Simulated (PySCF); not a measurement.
# C3H10Si2: NMR shifts at several levels of theory

How much do the NMR shifts of C3H10Si2 (`C1C[SiH2][SiH2]C1`) depend on the level of theory, and what does each level cost?

The runs use PySCF 2.14.0, with density-fitted response routines of our own; the level of theory stands in each step. All values are computed, except where a source is named. Atoms are numbered from 0 throughout.

## 1. The starting structure

15 atoms, charge 0, multiplicity 1; geometry from: GFN2-xTB. The atoms were then displaced at random by about 0.01 Å, so the start is not that level's minimum.

Bonds of the start (Å): C0–C1 1.56, C1–Si2 1.92, Si2–Si3 2.37, Si3–C4 1.92, C4–C0 1.52, C0–H5 1.10, C0–H6 1.07, C1–H7 1.09, C1–H8 1.07, Si2–H9 1.45, Si2–H10 1.47, Si3–H11 1.46, Si3–H12 1.45, C4–H13 1.11, C4–H14 1.09.

## 2. Optimising the geometry at PBE0-D3(BJ)/def2-SVP

The job: settings as JSON, then the geometry in Å.

```
{"job": {"xc": "PBE0", "basis": "def2-SVP", "d3": "d3bj", "grid": 1, "shake": 0.01, "kind": "geom"}, "charge": 0, "multiplicity": 1}
C      0.236850    -1.272690    -0.342520
C     -1.160420    -0.817550     0.171540
Si    -1.367200     1.074140    -0.083680
Si     0.965930     1.454270    -0.002360
C      1.337170    -0.408750     0.245300
H      0.231440    -1.139620    -1.438270
H      0.392970    -2.307530    -0.120900
H     -1.206610    -1.047500     1.232070
H     -1.937350    -1.382210    -0.305960
H     -2.023080     1.333530    -1.344980
H     -2.221980     1.630040     0.979910
H      1.510170     2.245480     1.103000
H      1.540790     1.939100    -1.244480
H      1.396910    -0.616690     1.330690
H      2.289080    -0.701390    -0.186610
```

Command:

```bash
> OMP_NUM_THREADS=1 python probes_run.py task.json out
```

One launch serves the whole session: the jobs run in the order shown.

What it wrote:

```text
step   0  E = -698.67150698  max force = 0.032448
step   1  E = -698.67726475  max force = 0.006426
step   2  E = -698.67742398  max force = 0.001117
step   3  E = -698.67743498  max force = 0.000223
optimisation converged
```

Wall time 28 s (1 thread of Arm Neoverse V1, shared host); peak memory 0.52 GiB.

The steps of the relaxation:

```tsv
step	energy from step 0 (eV)	largest force component (eV/Å)
0	0.0000	1.6685
1	-0.1567	0.3304
2	-0.1610	0.0574
3	-0.1613	0.0115
```

Distances of close pairs at the start and the end, largest changes first:

```tsv
bond	before (Å)	after (Å)	change (Å)
Si2–H9	1.445	1.497	+0.052
Si3–H12	1.452	1.497	+0.045
C0–H6	1.070	1.103	+0.034
Si3–H11	1.464	1.496	+0.031
C1–H8	1.073	1.101	+0.029
Si2–H10	1.473	1.495	+0.022
C0–C1	1.557	1.536	-0.021
Si2–Si3	2.365	2.346	-0.019
```

The end geometry stands in the next job.

```tsv
at the end point	value
point group (found at 0.08 Å tolerance)	Cs
rotational constants (GHz, main isotopes)	3.584, 3.229, 1.878
dipole moment (D)	1.11
```

## 3. Shielding tensors: PBE0/pcSseg-1

The job: settings as JSON, then the geometry in Å.

```
{"job": {"kind": "nmr", "xc": "PBE0", "basis": "pcSseg-1", "pop": false}, "charge": 0, "multiplicity": 1}
C      0.334018    -1.147565    -0.345552
C     -1.042360    -0.756485     0.213109
Si    -1.295845     1.122365    -0.012456
Si     1.008579     1.562157     0.004080
C      1.459462    -0.278590     0.235608
H      0.323654    -1.043597    -1.446071
H      0.536100    -2.214349    -0.148840
H     -1.081936    -0.975801     1.294796
H     -1.850080    -1.340344    -0.255455
H     -1.949642     1.434642    -1.322522
H     -2.109686     1.737627     1.080779
H      1.523646     2.429161     1.108497
H      1.524602     2.098183    -1.294872
H      1.552510    -0.466732     1.320076
H      2.434945    -0.526851    -0.211483
```

Method: GIAO PBE0/pcSseg-1 NMR shielding, non-relativistic, gas phase.

What it wrote:

```text
coarse grid: 12712 points
cycle   1  E = -698.8286167962  dE =  1.602e-01  |g| = 3.651e-01  |ddm| = 3.336e+00
cycle   2  E = -698.8049777695  dE =  2.364e-02  |g| = 4.661e-01  |ddm| = 7.548e-01
cycle   3  E = -698.8642240996  dE = -5.925e-02  |g| = 3.428e-02  |ddm| = 4.849e-01
cycle   4  E = -698.8645246412  dE = -3.005e-04  |g| = 1.075e-02  |ddm| = 5.295e-02
cycle   5  E = -698.8645516535  dE = -2.701e-05  |g| = 3.431e-03  |ddm| = 1.472e-02
cycle   6  E = -698.8645548965  dE = -3.243e-06  |g| = 5.238e-04  |ddm| = 3.701e-03
final grid: 111200 points
cycle   7  E = -698.8937672601  dE = -1.958e-05  |g| = 6.479e-03  |ddm| = 1.932e-02
cycle   8  E = -698.8937577252  dE =  9.535e-06  |g| = 8.729e-03  |ddm| = 1.397e-02
cycle   9  E = -698.8937782801  dE = -2.055e-05  |g| = 3.409e-04  |ddm| = 8.438e-03
cycle  10  E = -698.8937783052  dE = -2.512e-08  |g| = 4.963e-05  |ddm| = 4.873e-04
cycle  11  E = -698.8937783059  dE = -6.183e-10  |g| = 2.288e-05  |ddm| = 9.828e-05
converged SCF energy = -698.8937783059

GIAO shielding tensors (ppm)
atom      isotropic    diamagn.    paramagn.     s11        s22        s33       span
  0 C      156.958     247.094     -90.135    137.869    162.902    170.103     32.234
  1 C      172.643     251.871     -79.228    158.284    166.236    193.409     35.125
  2 Si     417.879     879.958    -462.079    387.000    396.287    470.350     83.350
  3 Si     417.942     879.928    -461.986    387.582    396.153    470.090     82.507
  4 C      172.502     251.787     -79.284    158.157    166.128    193.223     35.066
  5 H       30.318      31.302      -0.984     25.704     28.173     37.076     11.372
  6 H       28.981      29.964      -0.983     22.719     27.390     36.833     14.114
  7 H       30.893      31.099      -0.206     25.923     28.377     38.378     12.455
  8 H       29.905      29.970      -0.065     24.464     27.420     37.830     13.366
  9 H       27.532      28.612      -1.079     24.138     24.828     33.630      9.491
 10 H       27.433      28.448      -1.015     24.072     24.776     33.450      9.379
 11 H       27.435      28.403      -0.969     24.074     24.781     33.449      9.375
 12 H       27.536      28.569      -1.033     24.146     24.824     33.637      9.492
 13 H       30.897      30.924      -0.027     25.945     28.387     38.359     12.415
 14 H       29.898      29.611       0.287     24.455     27.414     37.826     13.372
```

Wall time 13 s (1 thread of Arm Neoverse V1, shared host); peak memory 0.86 GiB.

The references, computed at this level on geometries of the same kind, shield at (ppm): 1H TMS 31.27, 13C TMS 184.4, 29Si TMS 352.0. Their shielding less the atom's gives the shift. The references are single molecules in the gas phase. Atoms listed in one row are averaged.

```tsv
atoms	environment	σ (ppm)	δ (ppm)	δ scaled to CDCl3
C0	sp3 CH2 in a ring	157.0	27.4	26.1
C1, C4	sp3 CH2 bonded to Si	172.6	11.8	11.0
H9, H10, H11, H12	hydrogen on a silicon bonded to C, Si, in a 5-membered ring	27.48	3.78	–
H5, H6	hydrogen on an sp3 CH2 in a ring	29.65	1.62	1.75
H7, H8, H13, H14	hydrogen on an sp3 CH2 bonded to Si	30.40	0.87	1.04
Si2, Si3	silicon bonded to C, Si, 2 H, in a 5-membered ring	417.9	-65.9	–
```

The scaled column applies a straight-line fit of computed shieldings to shifts measured in CDCl3 (root-mean-square error 0.21 ppm for H, 2.0 ppm for C).

Ring of atoms C0, C1, Si2, Si3, C4: NICS(0) -4.5, NICS(1) -4.0, NICS(1)zz -2.1 ppm (means of both faces).

## 4. Shielding tensors: mPW1PW91/pcSseg-1

The job, as its differences from that of step 3:

```diff
@@ -1,2 +1,2 @@
-{"job": {"kind": "nmr", "xc": "PBE0", "basis": "pcSseg-1", "pop": false}, "charge": 0, "multiplicity": 1}
+{"job": {"kind": "nmr", "xc": "mPW1PW91", "basis": "pcSseg-1", "pop": false}, "charge": 0, "multiplicity": 1}
 C      0.334018    -1.147565    -0.345552
```

Method: GIAO mPW1PW91/pcSseg-1 NMR shielding, non-relativistic, gas phase.

What it wrote:

```text
coarse grid: 12712 points
cycle   1  E = -699.2213408676  dE =  1.584e-01  |g| = 3.660e-01  |ddm| = 3.339e+00
cycle   2  E = -699.1982141180  dE =  2.313e-02  |g| = 4.654e-01  |ddm| = 7.565e-01
cycle   3  E = -699.2573951545  dE = -5.918e-02  |g| = 3.376e-02  |ddm| = 4.831e-01
cycle   4  E = -699.2576898192  dE = -2.947e-04  |g| = 1.113e-02  |ddm| = 5.334e-02
cycle   5  E = -699.2577193646  dE = -2.955e-05  |g| = 3.351e-03  |ddm| = 1.511e-02
cycle   6  E = -699.2577224697  dE = -3.105e-06  |g| = 5.287e-04  |ddm| = 3.676e-03
final grid: 111200 points
cycle   7  E = -699.2860614889  dE = -2.206e-05  |g| = 4.273e-03  |ddm| = 1.818e-02
cycle   8  E = -699.2860574417  dE =  4.047e-06  |g| = 5.772e-03  |ddm| = 9.201e-03
cycle   9  E = -699.2860664219  dE = -8.980e-06  |g| = 1.909e-04  |ddm| = 5.492e-03
cycle  10  E = -699.2860664312  dE = -9.239e-09  |g| = 7.495e-05  |ddm| = 3.890e-04
cycle  11  E = -699.2860664328  dE = -1.645e-09  |g| = 2.111e-05  |ddm| = 1.226e-04
cycle  12  E = -699.2860664329  dE = -1.202e-10  |g| = 2.658e-06  |ddm| = 2.953e-05
converged SCF energy = -699.2860664329

GIAO shielding tensors (ppm)
atom      isotropic    diamagn.    paramagn.     s11        s22        s33       span
  0 C      156.119     247.169     -91.050    137.137    162.145    169.075     31.938
  1 C      171.784     252.051     -80.267    157.544    165.489    192.318     34.774
  2 Si     415.171     880.069    -464.898    384.814    393.903    466.796     81.982
  3 Si     415.236     880.034    -464.798    385.391    393.773    466.543     81.152
  4 C      171.647     251.955     -80.308    157.419    165.386    192.135     34.716
  5 H       30.368      31.391      -1.023     25.800     28.236     37.068     11.268
  6 H       29.050      30.010      -0.960     22.840     27.467     36.844     14.004
  7 H       30.945      31.196      -0.251     26.029     28.446     38.361     12.332
  8 H       29.978      30.039      -0.061     24.592     27.499     37.844     13.253
  9 H       27.613      28.703      -1.090     24.238     24.924     33.675      9.437
 10 H       27.516      28.532      -1.016     24.174     24.869     33.506      9.332
 11 H       27.518      28.483      -0.966     24.176     24.874     33.504      9.329
 12 H       27.616      28.657      -1.041     24.246     24.920     33.682      9.437
 13 H       30.950      31.017      -0.067     26.050     28.456     38.342     12.292
 14 H       29.972      29.670       0.303     24.582     27.493     37.841     13.259
```

Wall time 14 s (1 thread of Arm Neoverse V1, shared host); peak memory 0.86 GiB.

In short: δ C0 27.4, C1 11.8, Si2 -64.4, H9 3.75, H5 1.61 ppm (means over like atoms).

## 5. Nuclear shieldings: WP04/pcSseg-1

The job, as its differences from that of step 4:

```diff
@@ -1,2 +1,2 @@
-{"job": {"kind": "nmr", "xc": "mPW1PW91", "basis": "pcSseg-1", "pop": false}, "charge": 0, "multiplicity": 1}
+{"job": {"kind": "nmr", "xc": "WP04", "basis": "pcSseg-1", "pop": false}, "charge": 0, "multiplicity": 1}
 C      0.334018    -1.147565    -0.345552
```

Method: GIAO WP04/pcSseg-1 NMR shielding, non-relativistic, gas phase.

What it wrote:

```text
coarse grid: 12712 points
cycle   1  E = -708.9200505723  dE =  7.280e-02  |g| = 6.250e-01  |ddm| = 3.458e+00
cycle   2  E = -708.7975840701  dE =  1.225e-01  |g| = 8.862e-01  |ddm| = 1.366e+00
cycle   3  E = -709.0191616388  dE = -2.216e-01  |g| = 7.640e-02  |ddm| = 9.562e-01
cycle   4  E = -709.0207222653  dE = -1.561e-03  |g| = 1.436e-02  |ddm| = 1.111e-01
cycle   5  E = -709.0207633310  dE = -4.107e-05  |g| = 8.231e-03  |ddm| = 2.187e-02
cycle   6  E = -709.0207796492  dE = -1.632e-05  |g| = 1.064e-03  |ddm| = 7.359e-03
cycle   7  E = -709.0207799235  dE = -2.743e-07  |g| = 3.072e-04  |ddm| = 1.369e-03
final grid: 111200 points
cycle   8  E = -709.0602065527  dE = -3.315e-05  |g| = 6.570e-03  |ddm| = 2.436e-02
cycle   9  E = -709.0601924982  dE =  1.405e-05  |g| = 9.658e-03  |ddm| = 1.412e-02
cycle  10  E = -709.0602177041  dE = -2.521e-05  |g| = 5.146e-04  |ddm| = 9.073e-03
cycle  11  E = -709.0602177631  dE = -5.905e-08  |g| = 9.445e-05  |ddm| = 6.924e-04
cycle  12  E = -709.0602177644  dE = -1.284e-09  |g| = 5.993e-05  |ddm| = 1.184e-04
cycle  13  E = -709.0602177653  dE = -8.544e-10  |g| = 4.683e-06  |ddm| = 4.621e-05
converged SCF energy = -709.0602177653

GIAO shielding tensors (ppm)
atom      isotropic    diamagn.    paramagn.     s11        s22        s33       span
  0 C      143.041     249.028    -105.987    124.665    150.976    153.483     28.818
  1 C      158.866     254.103     -95.238    146.380    152.831    177.385     31.005
  2 Si     391.149     882.871    -491.722    365.549    371.955    435.943     70.394
  3 Si     391.226     882.775    -491.549    366.065    371.835    435.779     69.714
  4 C      158.743     253.896     -95.153    146.273    152.745    177.212     30.939
  5 H       30.605      32.554      -1.950     26.514     28.647     36.653     10.139
  6 H       29.443      30.300      -0.858     23.858     27.990     36.480     12.623
  7 H       31.194      32.318      -1.123     26.836     28.928     37.819     10.982
  8 H       30.382      30.546      -0.164     25.620     28.069     37.457     11.837
  9 H       28.399      29.876      -1.477     25.329     25.898     33.972      8.643
 10 H       28.319      29.511      -1.192     25.257     25.840     33.860      8.604
 11 H       28.322      29.402      -1.080     25.258     25.847     33.860      8.602
 12 H       28.402      29.764      -1.363     25.334     25.894     33.977      8.643
 13 H       31.198      32.083      -0.885     26.856     28.937     37.801     10.945
 14 H       30.376      30.006       0.370     25.611     28.063     37.454     11.843
```

It took 12 s on 1 thread of Arm Neoverse V1, shared host; peak memory 0.86 GiB.

Key values: δ C0 29.4, C1 13.6, Si2 -52.5, H9 3.20, H5 1.54 ppm (means over like atoms).

## 6. Nuclear shieldings: B97-2/pcSseg-1

The job, as its differences from that of step 5:

```diff
@@ -1,2 +1,2 @@
-{"job": {"kind": "nmr", "xc": "WP04", "basis": "pcSseg-1", "pop": false}, "charge": 0, "multiplicity": 1}
+{"job": {"kind": "nmr", "xc": "B97-2", "basis": "pcSseg-1", "pop": false}, "charge": 0, "multiplicity": 1}
 C      0.334018    -1.147565    -0.345552
```

Level: GIAO B97-2/pcSseg-1 NMR shielding, non-relativistic, gas phase.

What it wrote:

```text
coarse grid: 12712 points
cycle   1  E = -699.2127692799  dE =  1.335e-01  |g| = 3.683e-01  |ddm| = 3.351e+00
cycle   2  E = -699.1844972133  dE =  2.827e-02  |g| = 4.871e-01  |ddm| = 8.032e-01
cycle   3  E = -699.2503053612  dE = -6.581e-02  |g| = 3.412e-02  |ddm| = 5.163e-01
cycle   4  E = -699.2506198234  dE = -3.145e-04  |g| = 1.154e-02  |ddm| = 5.717e-02
cycle   5  E = -699.2506530977  dE = -3.327e-05  |g| = 3.508e-03  |ddm| = 1.598e-02
cycle   6  E = -699.2506565485  dE = -3.451e-06  |g| = 5.709e-04  |ddm| = 4.038e-03
final grid: 111200 points
cycle   7  E = -699.2712163923  dE = -4.220e-05  |g| = 3.535e-03  |ddm| = 2.090e-02
cycle   8  E = -699.2712169623  dE = -5.700e-07  |g| = 1.262e-03  |ddm| = 2.594e-03
cycle   9  E = -699.2712170760  dE = -1.137e-07  |g| = 2.876e-04  |ddm| = 1.109e-03
cycle  10  E = -699.2712170980  dE = -2.195e-08  |g| = 7.769e-05  |ddm| = 4.009e-04
cycle  11  E = -699.2712170993  dE = -1.326e-09  |g| = 2.382e-05  |ddm| = 7.961e-05
cycle  12  E = -699.2712170995  dE = -1.643e-10  |g| = 3.637e-06  |ddm| = 3.388e-05
converged SCF energy = -699.2712170995

GIAO shielding tensors (ppm)
atom      isotropic    diamagn.    paramagn.     s11        s22        s33       span
  0 C      155.944     247.130     -91.187    137.342    162.158    168.332     30.990
  1 C      171.645     251.885     -80.239    157.835    165.296    191.806     33.971
  2 Si     420.561     880.282    -459.721    391.427    399.444    470.812     79.384
  3 Si     420.630     880.243    -459.613    391.991    399.334    470.566     78.574
  4 C      171.513     251.782     -80.269    157.716    165.199    191.625     33.910
  5 H       30.413      31.498      -1.086     25.893     28.304     37.040     11.147
  6 H       29.088      30.019      -0.930     22.951     27.532     36.781     13.830
  7 H       30.996      31.292      -0.296     26.136     28.526     38.325     12.189
  8 H       30.023      30.079      -0.056     24.708     27.581     37.780     13.072
  9 H       27.726      28.892      -1.166     24.395     25.061     33.722      9.327
 10 H       27.630      28.704      -1.074     24.328     25.012     33.549      9.221
 11 H       27.632      28.650      -1.018     24.330     25.017     33.548      9.218
 12 H       27.729      28.840      -1.111     24.402     25.057     33.729      9.327
 13 H       31.000      31.109      -0.109     26.158     28.536     38.307     12.150
 14 H       30.017      29.696       0.320     24.699     27.574     37.777     13.078
```

Run time: 14 s. Hardware: 1 thread of Arm Neoverse V1, shared host; peak memory 0.84 GiB.

Key values: δ C0 27.7, C1 12.1, Si2 -63.2, H9 3.70, H5 1.62 ppm (means over like atoms).

## 7. Shielding tensors: BHandHLYP/pcSseg-1

The job, as its differences from that of step 6:

```diff
@@ -1,2 +1,2 @@
-{"job": {"kind": "nmr", "xc": "B97-2", "basis": "pcSseg-1", "pop": false}, "charge": 0, "multiplicity": 1}
+{"job": {"kind": "nmr", "xc": "BHandHLYP", "basis": "pcSseg-1", "pop": false}, "charge": 0, "multiplicity": 1}
 C      0.334018    -1.147565    -0.345552
```

With the program's defaults for keys left out, this is: GIAO BHandHLYP/pcSseg-1 NMR shielding, non-relativistic, gas phase.

What it wrote:

```text
coarse grid: 12712 points
cycle   1  E = -699.1497253953  dE =  2.580e-01  |g| = 2.908e-01  |ddm| = 3.288e+00
cycle   2  E = -699.1637820752  dE = -1.406e-02  |g| = 2.147e-01  |ddm| = 4.287e-01
cycle   3  E = -699.1756846732  dE = -1.190e-02  |g| = 4.654e-02  |ddm| = 2.303e-01
cycle   4  E = -699.1762931978  dE = -6.085e-04  |g| = 1.033e-02  |ddm| = 5.678e-02
cycle   5  E = -699.1763187180  dE = -2.552e-05  |g| = 1.403e-03  |ddm| = 1.290e-02
cycle   6  E = -699.1763192974  dE = -5.794e-07  |g| = 4.993e-04  |ddm| = 2.018e-03
final grid: 111200 points
cycle   7  E = -699.1987489838  dE = -9.943e-06  |g| = 2.369e-03  |ddm| = 1.089e-02
cycle   8  E = -699.1987490696  dE = -8.579e-08  |g| = 2.296e-03  |ddm| = 4.309e-03
cycle   9  E = -699.1987504635  dE = -1.394e-06  |g| = 1.378e-04  |ddm| = 2.162e-03
cycle  10  E = -699.1987504684  dE = -4.861e-09  |g| = 4.234e-05  |ddm| = 2.068e-04
cycle  11  E = -699.1987504688  dE = -4.125e-10  |g| = 1.153e-05  |ddm| = 6.411e-05
converged SCF energy = -699.1987504688

GIAO shielding tensors (ppm)
atom      isotropic    diamagn.    paramagn.     s11        s22        s33       span
  0 C      157.935     246.023     -88.089    140.775    163.542    169.487     28.712
  1 C      173.277     251.591     -78.313    159.312    167.977    192.543     33.231
  2 Si     420.968     878.807    -457.839    393.413    400.287    469.204     75.791
  3 Si     421.020     878.771    -457.751    393.797    400.318    468.946     75.148
  4 C      173.139     251.477     -78.338    159.185    167.888    192.345     33.160
  5 H       30.563      31.516      -0.953     26.016     28.402     37.269     11.253
  6 H       29.229      30.099      -0.870     23.046     27.619     37.023     13.977
  7 H       31.178      31.398      -0.220     26.336     28.621     38.577     12.242
  8 H       30.212      30.165       0.047     24.880     27.643     38.113     13.233
  9 H       27.892      28.893      -1.001     24.552     25.194     33.931      9.378
 10 H       27.801      28.688      -0.887     24.468     25.145     33.790      9.323
 11 H       27.803      28.639      -0.836     24.470     25.150     33.789      9.319
 12 H       27.895      28.844      -0.949     24.558     25.189     33.937      9.379
 13 H       31.183      31.214      -0.032     26.359     28.632     38.558     12.200
 14 H       30.205      29.781       0.424     24.869     27.637     38.108     13.239
```

Wall time 14 s (1 thread of Arm Neoverse V1, shared host); peak memory 0.84 GiB.

Key values: δ C0 26.0, C1 10.8, Si2 -62.6, H9 3.60, H5 1.55 ppm (means over like atoms).

## 8. Nuclear shieldings: CAM-B3LYP/pcSseg-1

The job, as its differences from that of step 7:

```diff
@@ -1,2 +1,2 @@
-{"job": {"kind": "nmr", "xc": "BHandHLYP", "basis": "pcSseg-1", "pop": false}, "charge": 0, "multiplicity": 1}
+{"job": {"kind": "nmr", "xc": "CAM-B3LYP", "basis": "pcSseg-1", "pop": false}, "charge": 0, "multiplicity": 1}
 C      0.334018    -1.147565    -0.345552
```

With the program's defaults for keys left out, this is: GIAO CAM-B3LYP/pcSseg-1 NMR shielding, non-relativistic, gas phase.

What it wrote:

```text
coarse grid: 12712 points
cycle   1  E = -699.1614814415  dE =  2.555e-01  |g| = 3.011e-01  |ddm| = 3.309e+00
cycle   2  E = -699.1694862019  dE = -8.005e-03  |g| = 2.637e-01  |ddm| = 4.458e-01
cycle   3  E = -699.1871977647  dE = -1.771e-02  |g| = 3.485e-02  |ddm| = 2.447e-01
cycle   4  E = -699.1875479318  dE = -3.502e-04  |g| = 1.145e-02  |ddm| = 5.079e-02
cycle   5  E = -699.1875786911  dE = -3.076e-05  |g| = 1.381e-03  |ddm| = 1.407e-02
cycle   6  E = -699.1875792615  dE = -5.704e-07  |g| = 6.066e-04  |ddm| = 2.411e-03
final grid: 111200 points
cycle   7  E = -699.2221711640  dE = -1.567e-05  |g| = 2.887e-03  |ddm| = 1.140e-02
cycle   8  E = -699.2221711044  dE =  5.962e-08  |g| = 2.935e-03  |ddm| = 4.975e-03
cycle   9  E = -699.2221733126  dE = -2.208e-06  |g| = 1.666e-04  |ddm| = 2.534e-03
cycle  10  E = -699.2221733191  dE = -6.413e-09  |g| = 5.699e-05  |ddm| = 2.462e-04
cycle  11  E = -699.2221733197  dE = -6.480e-10  |g| = 1.288e-05  |ddm| = 7.890e-05
converged SCF energy = -699.2221733197

GIAO shielding tensors (ppm)
atom      isotropic    diamagn.    paramagn.     s11        s22        s33       span
  0 C      155.748     246.106     -90.357    137.647    161.544    168.055     30.408
  1 C      171.417     251.347     -79.929    157.014    165.607    191.631     34.617
  2 Si     409.330     879.754    -470.424    379.052    387.239    461.700     82.648
  3 Si     409.390     879.711    -470.321    379.565    387.156    461.449     81.884
  4 C      171.276     251.234     -79.958    156.883    165.513    191.431     34.548
  5 H       30.400      31.452      -1.053     25.855     28.333     37.012     11.157
  6 H       29.097      29.947      -0.851     22.952     27.572     36.766     13.813
  7 H       31.020      31.307      -0.287     26.182     28.556     38.322     12.140
  8 H       30.065      30.011       0.055     24.792     27.606     37.798     13.006
  9 H       27.692      28.798      -1.105     24.383     25.025     33.670      9.286
 10 H       27.590      28.559      -0.970     24.292     24.973     33.504      9.212
 11 H       27.592      28.506      -0.914     24.294     24.979     33.503      9.209
 12 H       27.695      28.744      -1.049     24.390     25.020     33.676      9.287
 13 H       31.025      31.126      -0.101     26.204     28.567     38.304     12.100
 14 H       30.059      29.620       0.439     24.782     27.600     37.793     13.011
```

Wall time 19 s (1 thread of Arm Neoverse V1, shared host); peak memory 0.91 GiB.

This run: δ C0 26.7, C1 11.1, Si2 -65.9, H9 3.69, H5 1.58 ppm (means over like atoms).

(Continued in part 2 of 2.)
